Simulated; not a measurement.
**ZrB on several prototypes: ranking of structure types by relaxed energy, by script**

Aim: a ranking of structure types by relaxed energy, for ZrB on several prototypes, run from a script.

Program: an electronic-structure code, driven from Python. Level of theory: DFT PBEsol, plane waves, PAW. These are calculated values, not measurements.

**1. Starting point**

ZrB Fm-3m: It takes space group Fm-3m (No. 225, cubic). Conventional cell: a = 4.910 Å, b = 4.910 Å, c = 4.910 Å, α = 90.00°, β = 90.00°, γ = 90.00°. Around Zr (site symmetry m-3m) lie 6 B at 2.46 Å. B (site symmetry m-3m) is surrounded by 6 Zr at 2.46 Å.

ZrB P6_3mc: Symmetry: P6_3mc, No. 186, hexagonal system. Conventional cell: a = 3.710 Å, b = 3.710 Å, c = 6.058 Å, α = 90.00°, β = 90.00°, γ = 120.00°. Zr (site symmetry 3m) has 4 B at 2.27 Å as nearest neighbours. B (site symmetry 3m) is surrounded by 4 Zr at 2.27 Å.

ZrB F-43m: The structure is cubic, space group F-43m (No. 216). Conventional cell: a = 5.250 Å, b = 5.250 Å, c = 5.250 Å, α = 90.00°, β = 90.00°, γ = 90.00°. Around Zr (site symmetry -43m) lie 4 B at 2.27 Å. B (site symmetry -43m) has 4 Zr at 2.27 Å as nearest neighbours.

No structure file is read: the coordinates are typed or built in the script.

**2. Script**

zrb.py

```python
# -*- coding: utf-8 -*-
'''ZrB on common prototypes, each relaxed.'''

from dataclasses import dataclass
import warnings

import dft as az
import numpy as np
import pandas as pd
import spglib


@dataclass(frozen=True)
class Settings:
    cutoff_ev: int = 420
    functional: str = 'pbesol'
    kspacing: float = 0.14
    smearing: str = 'gaussian'
    width_ev: float = 0.05


settings = Settings()


def rocksalt(A, B, a):
    return az.Crystal.rocksalt(A, B, a=a)


def wurtzite(A, B, a):
    return (
        az.Lattice.from_parameters(a, a, 1.633 * a, alpha=90, beta=90, gamma=120)
        .space_group(186)
        .atom(A, (1 / 3, 2 / 3, 0))
        .atom(B, (1 / 3, 2 / 3, 0.375))
    )


def zincblende(first, second, a):
    return (
        az.Lattice.fcc(a)
        .space_group(216)
        .atom(first, (0, 0, 0))
        .atom(second, (0.25, 0.25, 0.25))
        .primitive()
    )


def compute(name, crystal):
    calc = (
        crystal.calculation()
        .basis(settings.cutoff_ev)
        .functional(settings.functional)
        .kpoints(spacing=settings.kspacing)
        .occupations(settings.smearing, width=settings.width_ev)
        .stress()
        .band_table()
    )
    calc = calc.relax(force_tolerance=0.01, cell=True)
    return calc.run(threads=1)


def pressure_gpa(outcome):
    return float(np.trace(outcome.report['stress_gpa']) / 3)


def space_group(outcome):
    sites = outcome.report['lattice']['sites']
    kinds = sorted({site['symbol'] for site in sites})
    cell = (outcome.lattice.cell_ang, [site['position_frac'] for site in sites], [kinds.index(site['symbol']) for site in sites])
    return spglib.get_spacegroup(cell, symprec=0.01)

# a is a first guess in angstrom
warnings.simplefilter('ignore', az.DeckWarning)

phases = {}
phases['rocksalt'] = rocksalt('Zr', 'B', 4.91)
phases['wurtzite'] = wurtzite('Zr', 'B', 3.71)
phases['zincblende'] = zincblende('Zr', 'B', 5.25)

done = {name: compute(name, crystal) for name, crystal in phases.items()}

energy = {name: o.report['energy_sigma0_ev'] / len(o.lattice.sites) for name, o in done.items()}
lowest = min(energy.values())
rows = [(name, len(o.lattice.sites), 1000 * (energy[name] - lowest), pressure_gpa(o), space_group(o)) for name, o in done.items()]
rows.sort(key=lambda row: row[2])
print(pd.DataFrame(rows, columns=['phase', 'atoms', 'dE (meV/atom)', 'P (GPa)', 'space group']).round(4).to_string(index=False))
```

**3. The calls as engine input**

The package turns the script's settings into the engine's input (first run):

```yaml
crystal:
  lattice:
    - [0.0, 2.455, 2.455]
    - [2.455, 0.0, 2.455]
    - [2.455, 2.455, 0.0]
  atoms:
    - { symbol: Zr, position: [0.0, 0.0, 0.0] }
    - { symbol: B, position: [0.5, 0.5, 0.5] }
basis:
  ecutwfc: 420.0
kpoints:
  mp_grid:
    kspacing: 0.14
hamiltonian:
  xc: pbesol
scf:
  occupations:
    method: gaussian
    width: 0.05
relax:
  f_tol: 0.01
  cell: {}
output:
  stress: true
  eigenvalues: true
```

**4. Launch**

Run with:

```sh
> python zrb.py
```

Standard output:

```text
     phase  atoms  dE (meV/atom)  P (GPa)    space group
  rocksalt      2         0.0000  -0.0063    Fm-3m (225)
  wurtzite      4       629.6681   0.0070 P6_3/mmc (194)
zincblende      2       968.1258  -0.0061    F-43m (216)
```

It took 4.3 min on 1 thread of Arm Neoverse V1, shared host; peak memory 0.64 GiB.

**5. What changed from run to run**

The engine's inputs for the other runs:

Run 2, against run 1:

```diff
@@ -3,3 +3,7 @@
-    - [0.0, 2.455, 2.455]
-    - [2.455, 0.0, 2.455]
-    - [2.455, 2.455, 0.0]
+    a: 3.71
+    b: 3.71
+    c: 6.0584299999999995
+    alpha: 90.0
+    beta: 90.0
+    gamma: 120.0
+  space_group: 186
@@ -7,2 +11,2 @@
-    - { symbol: Zr, position: [0.0, 0.0, 0.0] }
-    - { symbol: B, position: [0.5, 0.5, 0.5] }
+    - { symbol: Zr, position: [0.3333333333333333, 0.6666666666666666, 0.0] }
+    - { symbol: B, position: [0.3333333333333333, 0.6666666666666666, 0.375] }
```

Run 3, against run 1:

```diff
@@ -3,3 +3,3 @@
-    - [0.0, 2.455, 2.455]
-    - [2.455, 0.0, 2.455]
-    - [2.455, 2.455, 0.0]
+    bravais: fcc
+    a: 5.25
+  space_group: 216
@@ -8 +8,2 @@
-    - { symbol: B, position: [0.5, 0.5, 0.5] }
+    - { symbol: B, position: [0.25, 0.25, 0.25] }
+  reduce_to_primitive: true
```

**6. What each run gave**

One row for each of the 3 runs:

```tsv
run	system	space group at the end	energy from run 1 (meV/atom)	final volume (Å³/atom)	SCF cycles in all	CPU time (s)
1	ZrB (2 atoms)	Fm-3m	0.00	14.37	26	16
2	ZrB (4 atoms)	P6_3/mmc	629.67	17.33	75	220
3	ZrB (2 atoms)	F-43m	968.13	17.93	19	24
```

Energies are extrapolated to zero smearing width, as in the script. 

**7. Path of the relaxation of run 1**

Step by step:

| step | E - E(step 1) (eV/cell) | largest force component (eV/Å) | pressure (GPa) | volume (Å³) |
| --- | --- | --- | --- | --- |
| 1 | 0.0000 | 0.0000 | -4.69 | 29.59 |
| 2 | 0.0039 | 0.0000 | 6.08 | 27.79 |
| 3 | -0.0131 | 0.0000 | -0.24 | 28.78 |
| 4 | -0.0132 | 0.0000 | 0.01 | 28.74 |
| 5 | -0.0128 | 0.0000 | -0.01 | 28.74 |

Step 1 is the start. Step 5 repeats the geometry before it on a plane-wave basis chosen anew for that cell, so its energy need not be comparable with the rows above. Step 2 was tried and not accepted.

Lengths and angles in the start's conventional setting:

|  | before | after | change |
| --- | --- | --- | --- |
| a (Å) | 4.910 | 4.862 | -1.0 % |
| b (Å) | 4.910 | 4.862 | -1.0 % |
| c (Å) | 4.910 | 4.862 | -1.0 % |
| volume (Å³/atom) | 14.80 | 14.37 | -2.9 % |
| shortest distance (Å) | 2.455 | 2.431 | -1.0 % |
| space group (0.01 Å) | Fm-3m | Fm-3m | same |

Forces and stress were held to the start's 48 operations: a distortion of lower symmetry was not tested.

**8. How the relaxation of run 3 went**

Step by step:

| step | energy from step 1 (eV/cell) | largest force component (eV/Å) | pressure (GPa) | volume (Å³) |
| --- | --- | --- | --- | --- |
| 1 | 0.0000 | 0.0000 | -0.87 | 36.18 |
| 2 | -0.0009 | 0.0000 | 0.25 | 35.78 |
| 3 | -0.0010 | 0.0000 | 0.00 | 35.87 |
| 4 | -0.0008 | 0.0000 | -0.01 | 35.87 |

Step 1 is the start. Step 4 repeats the geometry before it on a plane-wave basis chosen anew for that cell, so its energy need not be comparable with the rows above.

Lengths and angles in the start's conventional setting:

|  | before | after | change |
| --- | --- | --- | --- |
| a (Å) | 5.250 | 5.235 | -0.3 % |
| b (Å) | 5.250 | 5.235 | -0.3 % |
| c (Å) | 5.250 | 5.235 | -0.3 % |
| volume (Å³/atom) | 18.09 | 17.93 | -0.8 % |
| shortest distance (Å) | 2.273 | 2.267 | -0.3 % |
| space group (0.01 Å) | F-43m | F-43m | same |

Forces and stress were held to the start's 24 operations: a distortion of lower symmetry was not tested.

**9. Outcome**

| quantity | value |
| --- | --- |
| runs compared | 3 |
| lowest | run 1 (Fm-3m) |
| next above it by | 629.7 meV/atom |

By space group at the end of each run: Fm-3m (+0 meV an atom, 14.4 Å³), P6_3/mmc (+630 meV an atom, 17.3 Å³) and F-43m (+968 meV an atom, 17.9 Å³). In run 1, over 2 moves the cell shrank by 2.9 % in volume, and the space group stayed Fm-3m. In run 3, over 2 moves the cell shrank by 0.8 % in volume, and the space group stayed F-43m. Notes:
- Spin is left out of this run.
- Pressure is positive in compression.
- The cells are built on prototypes, so they need not be phases found in nature. Rows bear the name of their start, and a relaxation keeps or raises the symmetry. Differences under about 40 meV an atom lie within the error of mesh and functional.
